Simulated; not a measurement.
# HfTi2: convergence with k mesh

Input of the first run (k mesh 3 × 3 × 2); the others differ in this setting and in those tied to it:

File input.yaml:

```yaml
crystal:
  lattice:
    - [3.14546521, 0.0, 0.0]
    - [-1.5727326, 2.72405278, 0.0]
    - [0.0, 0.0, 5.41149947]
  atoms:
    - { symbol: Hf, position: [0.0, 0.0, 0.0] }
    - { symbol: Ti, position: [0.66666667, 0.33333333, 0.26280001] }
    - { symbol: Ti, position: [0.33333333, 0.66666667, 0.73719999] }
hamiltonian:
  xc: pbe
  pseudopotentials: { kind: paw, source: jth }
kpoints:
  mp_grid: { grid: [3, 3, 2] }
scf:
  occupations: { method: methfessel_paxton, width: 0.1 }
output:
  forces: true
  stress: true
  eigenvalues: true
```

Potentials or basis: JTH PAW.

The run is started by

```sh
$ dft run input.yaml --threads 2 --pin off --max-ram 5632MiB --backend cpu --events-out ev --progress --plain --runs-dir out
```

The cell was built by a generator and needn't be a form met in nature.

Hardware: 2 threads of Intel(R) Xeon(R) Platinum 8259CL CPU @ 2.50GHz (Skylake/Cascade Lake), with other jobs on the host.

Q: The values tried are 3 × 3 × 2, 4 × 4 × 2, 5 × 5 × 3, 6 × 6 × 3, 7 × 7 × 4, 9 × 9 × 5, 11 × 11 × 6, 13 × 13 × 7, 16 × 16 × 8, loosest first. From which on does the energy stay within 1 meV/atom of the tightest run that finished?

A: From 13 × 13 × 7 on.

| k mesh | energy less the tightest run, at zero smearing (meV/atom) | pressure (GPa) | largest force (eV/Å) | SCF cycles | CPU time (s) | peak memory (GiB) |
| --- | --- | --- | --- | --- | --- | --- |
| 3 × 3 × 2 | 28.85 | 55.80 | 7.187 | 9 | 3 | 0.43 |
| 4 × 4 × 2 | 53.85 | 55.40 | 6.755 | 9 | 3 | 0.44 |
| 5 × 5 × 3 | 2.77 | 55.32 | 6.857 | 9 | 4.2 | 0.47 |
| 6 × 6 × 3 | -9.56 | 56.20 | 7.546 | 8 | 5.1 | 0.47 |
| 7 × 7 × 4 | 11.54 | 56.46 | 7.585 | 9 | 8.1 | 0.52 |
| 9 × 9 × 5 | -4.11 | 55.65 | 7.237 | 8 | 13 | 0.57 |
| 11 × 11 × 6 | 2.73 | 55.80 | 7.260 | 8 | 20 | 0.66 |
| 13 × 13 × 7 | -0.19 | 55.95 | 7.361 | 9 | 29 | 0.79 |
| 16 × 16 × 8 | 0.00 | 55.79 | 7.251 | 9 | 50 | 1 |

Not settled before the last step: the pressure (to 0.1 GPa), the largest force (to 0.005 eV/Å). Meshes of other sizes hit other points, so gaps and Fermi surfaces needn't settle smoothly. The tightest run that finished is the yardstick and may itself not be fully converged.

Caveat, for the tightest run too: the pressure on the cell as given is tens of GPa; forces of over 1 eV/Å show positions far from the minimum, so gaps and moduli don't describe the material at rest. The run has no spin-orbit coupling, so splittings on Hf are missing.
